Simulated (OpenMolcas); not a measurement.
# AgH (SMILES [AgH]) at B3P86/def2-TZVP (RICD fitting, core potential, fitting threshold 0.001)

Aim: the energy change on altering one bond length of AgH at B3P86/def2-TZVP (RICD fitting, core potential, fitting threshold 0.001), from 2 runs. 

The calculation is run with OpenMolcas 26.06.

**1. Starting point**

AgH: 2 atoms, total charge 0, spin state singlet. As SMILES, `[AgH]`. Geometry: the measured bond length.

Bond lengths: Ag1–H2 1.618 Å.

**2. A single-point energy at B3P86/def2-TZVP (RICD fitting, core potential, fitting threshold 0.001)**

The input, coord.xyz:

```xyz
2

Ag     0.000000     0.000000     0.000000
H      0.000000     0.000000     1.618100
```

The input, job.input:

```
>>> EXPORT MOLCAS_PRINT=2
&GATEWAY
BasLib=$CurrDir
Coord=coord.xyz
Basis=def2-TZVP
Group=NoSym
RICD
CDThreshold=0.001
&SEWARD
&SCF
KSDFT=HYB_GGA_XC_B3P86
PrOrbitals=0
```

The basis set def2-TZVP is read from a file made from the Basis Set Exchange's data (not shown).

The run is started by

```
export MOLCAS_MEM=1860
pymolcas job.input > job.log
```

The log of the run:

```text
--- Start Module: gateway ---

                                              &GATEWAY

                       available to each process: 1.9 GB of memory, 1 thread

 Basis Set     1 Label: AG.DEF2-TZVP
 Basis set is read from library:.
 basistype.tbl is not found

 Basis Set     2 Label: H.DEF2-TZVP
 Basis set is read from library:.
 basistype.tbl is not found

++    Symmetry information:
      ---------------------

                    Character Table for C1

                             E
                    a        1  x, y, xy, Rz, z, xz, Ry, yz, Rx, I
--

++    Basis set information:
      ----------------------

      Basis set label: AG.DEF2-TZVP....ECP.....

      Electronic valence basis set:
      ------------------
      Associated Effective Charge  19.000000 au
      Associated Actual Charge     47.000000 au
      Nuclear Model: Point charge

      Shell  nPrim  nBasis  Cartesian Spherical Contaminant
         s       7       6        X
         p       7       4        X
         d       6       3                 X
         f       1       1                 X

      Pseudo Potential specification:
      =======================================

      Number of Core Electrons:  28

      Potential  nTerms
           H       2
         s-H       4
         p-H       4
         d-H       4

      Effective Core Potential specification:
      =======================================

      Basis set label: H.DEF2-TZVP.........

      Electronic valence basis set:
      ------------------
      Associated Effective Charge   1.000000 au
      Associated Actual Charge      1.000000 au
      Nuclear Model: Point charge

      Shell  nPrim  nBasis  Cartesian Spherical Contaminant
         s       5       3        X
         p       1       1        X
--

++    Molecular structure info:
      -------------------------

[... 61 lines left out ...]
      Nuclear repulsion energy =    6.21368704
[... 65 lines left out ...]
++ Convergence information
                                   [...]      iterations: Energy and convergence statistics
[... 16 lines left out ...]
       Convergence after  12 Iterations
--

 *****************************************************************************************************************************
 *                                             SCF/KS-DFT Program, Final results                                             *
 *                                                       Final Results                                                       *
 *****************************************************************************************************************************

::    Total KS-DFT energy                            -147.7370647285
      One-electron energy                            -285.8029026238
      Two-electron energy                             131.8521508547
      Nuclear repulsion energy                          6.2136870406
      Kinetic energy (interpolated)                    56.6943781883
      Virial theorem                                    2.6058503409
      Total spin, S(S+1)                                0.0000000000
      Total spin, S                                     0.0000000000
      Max non-diagonal density matrix element           0.0000134234
      Max non-diagonal Fock matrix element              0.0000007938

      No orbitals printed

++    Molecular charges:
      ------------------

      Mulliken charges per centre
      ---------------------------

                AG1     H2
      Total   18.9158  1.0842

      N-E      0.0842 -0.0842

      Total electronic charge=   20.000000

      Total            charge=   -0.000000
--

++    Molecular properties:
      ---------------------

      Charge (e):
                      =   -0.0000
      Dipole Moment (debye):
      Origin of the operator (angstrom)=    0.0000    0.0000    0.0151
                   X=  1.8465E-15               Y=  3.0778E-17               Z= -2.7418E+00           Total=  2.7418E+00
      Quadrupole Moment (debye*angstrom):
      Origin of the operator (angstrom)=    0.0000    0.0000    0.0151
                  XX= -2.1059E+01              XY=  6.7348E-16              XZ=  1.6484E-16              YY= -2.1059E+01
                  YZ=  1.1797E-18              ZZ= -2.1123E+01
      In traceless form (debye*angstrom)
                  XX=  3.1824E-02              XY=  1.0102E-15              XZ=  2.4726E-16              YY=  3.1824E-02
                  YZ=  1.7695E-18              ZZ= -6.3648E-02
--

--- Stop Module: scf /rc=_RC_ALL_IS_WELL_ ---
--- Module scf spent 1 second ---

.##################.
.# Happy landing! #.
.##################.

    Timing: Wall=2.31 User=1.93 System=0.33
```

Wall time 2.5 s (1 thread of Arm Neoverse V2, shared host); peak memory 0.095 GiB.

**3. The distorted shape at the same level**

The input, coord.xyz:

```xyz
2

Ag     0.000000     0.000000     0.161800
H      0.000000     0.000000     1.618100
```

job.input, as its differences from that of step 2:

```diff
@@ -1,2 +1,2 @@
->>> EXPORT MOLCAS_PRINT=2
+* AgH Kohn-Sham DFT
 &GATEWAY
```

The basis set def2-TZVP is read from a file made from the Basis Set Exchange's data (not shown).

The run is started by

```
export MOLCAS_MEM=1860
pymolcas job.input > job.log
```

The log of the run:

```text
--- Start Module: gateway ---

                                              &GATEWAY

                       available to each process: 1.9 GB of memory, 1 thread

 Basis Set     1 Label: AG.DEF2-TZVP
 Basis set is read from library:.
 basistype.tbl is not found

 Basis Set     2 Label: H.DEF2-TZVP
 Basis set is read from library:.
 basistype.tbl is not found

++    Symmetry information:
      ---------------------

                    Character Table for C1

                             E
                    a        1  x, y, xy, Rz, z, xz, Ry, yz, Rx, I
--

++    Basis set information:
      ----------------------

      Basis set label: AG.DEF2-TZVP....ECP.....

      Electronic valence basis set:
      ------------------
      Associated Effective Charge  19.000000 au
      Associated Actual Charge     47.000000 au
      Nuclear Model: Point charge

      Shell  nPrim  nBasis  Cartesian Spherical Contaminant
         s       7       6        X
         p       7       4        X
         d       6       3                 X
         f       1       1                 X

      Pseudo Potential specification:
      =======================================

      Number of Core Electrons:  28

      Potential  nTerms
           H       2
         s-H       4
         p-H       4
         d-H       4

      Effective Core Potential specification:
      =======================================

      Basis set label: H.DEF2-TZVP.........

      Electronic valence basis set:
      ------------------
      Associated Effective Charge   1.000000 au
      Associated Actual Charge      1.000000 au
      Nuclear Model: Point charge

      Shell  nPrim  nBasis  Cartesian Spherical Contaminant
         s       5       3        X
         p       1       1        X
--

++    Molecular structure info:
      -------------------------

[... 61 lines left out ...]
      Nuclear repulsion energy =    6.90404930
[... 65 lines left out ...]
++ Convergence information
                                   [...]      iterations: Energy and convergence statistics
[... 16 lines left out ...]
       Convergence after  12 Iterations
--

 *****************************************************************************************************************************
 *                                             SCF/KS-DFT Program, Final results                                             *
 *                                                       Final Results                                                       *
 *****************************************************************************************************************************

::    Total KS-DFT energy                            -147.7303429741
      One-electron energy                            -286.9954312869
      Two-electron energy                             132.3610390096
      Nuclear repulsion energy                          6.9040493033
      Kinetic energy (interpolated)                    56.7158800830
      Virial theorem                                    2.6047439052
      Total spin, S(S+1)                                0.0000000000
      Total spin, S                                     0.0000000000
      Max non-diagonal density matrix element           0.0000007223
      Max non-diagonal Fock matrix element              0.0000000178

      No orbitals printed

++    Molecular charges:
      ------------------

      Mulliken charges per centre
      ---------------------------

                AG1     H2
      Total   18.9233  1.0767

      N-E      0.0767 -0.0767

      Total electronic charge=   20.000000

      Total            charge=   -0.000000
--

++    Molecular properties:
      ---------------------

      Charge (e):
                      =   -0.0000
      Dipole Moment (debye):
      Origin of the operator (angstrom)=    0.0000    0.0000    0.1754
                   X= -3.1045E-16               Y=  6.4803E-16               Z= -2.5420E+00           Total=  2.5420E+00
      Quadrupole Moment (debye*angstrom):
      Origin of the operator (angstrom)=    0.0000    0.0000    0.1754
                  XX= -2.1246E+01              XY=  2.9104E-15              XZ=  8.1320E-16              YY= -2.1246E+01
                  YZ=  9.4495E-17              ZZ= -2.0613E+01
      In traceless form (debye*angstrom)
                  XX= -3.1616E-01              XY=  4.3657E-15              XZ=  1.2198E-15              YY= -3.1616E-01
                  YZ=  1.4174E-16              ZZ=  6.3232E-01
--

--- Stop Module: scf /rc=_RC_ALL_IS_WELL_ ---
--- Module scf spent 1 second ---

.##################.
.# Happy landing! #.
.##################.

    Timing: Wall=2.32 User=1.96 System=0.31
```

Run time: 2.5 s. Hardware: 1 thread of Arm Neoverse V2, shared host; peak memory 0.095 GiB.

**4. What came out**

At B3P86/def2-TZVP (RICD fitting, core potential, fitting threshold 0.001):

| quantity | value |
| --- | --- |
| first shape: total energy | -147.73706 Eh |
| first shape: dipole moment | 2.74 D |
| first shape: HOMO energy | -6.91 eV |
| first shape: LUMO energy | -2.45 eV |
| first shape: HOMO–LUMO gap | 4.46 eV |
| distorted shape: total energy | -147.73034 Eh |
| distorted shape: dipole moment | 2.54 D |
| distorted shape: HOMO energy | -6.86 eV |
| distorted shape: LUMO energy | -2.25 eV |
| distorted shape: HOMO–LUMO gap | 4.61 eV |
| energy change with the Ag1–H2 bond shortened from 1.618 to 1.456 Å | 0.183 eV |

In words: With the Ag1–H2 bond shortened from 1.618 to 1.456 Å the energy rises by 0.18 eV (4.2 kcal/mol). The first shape isn't relaxed at this level, so the change isn't measured from a minimum.
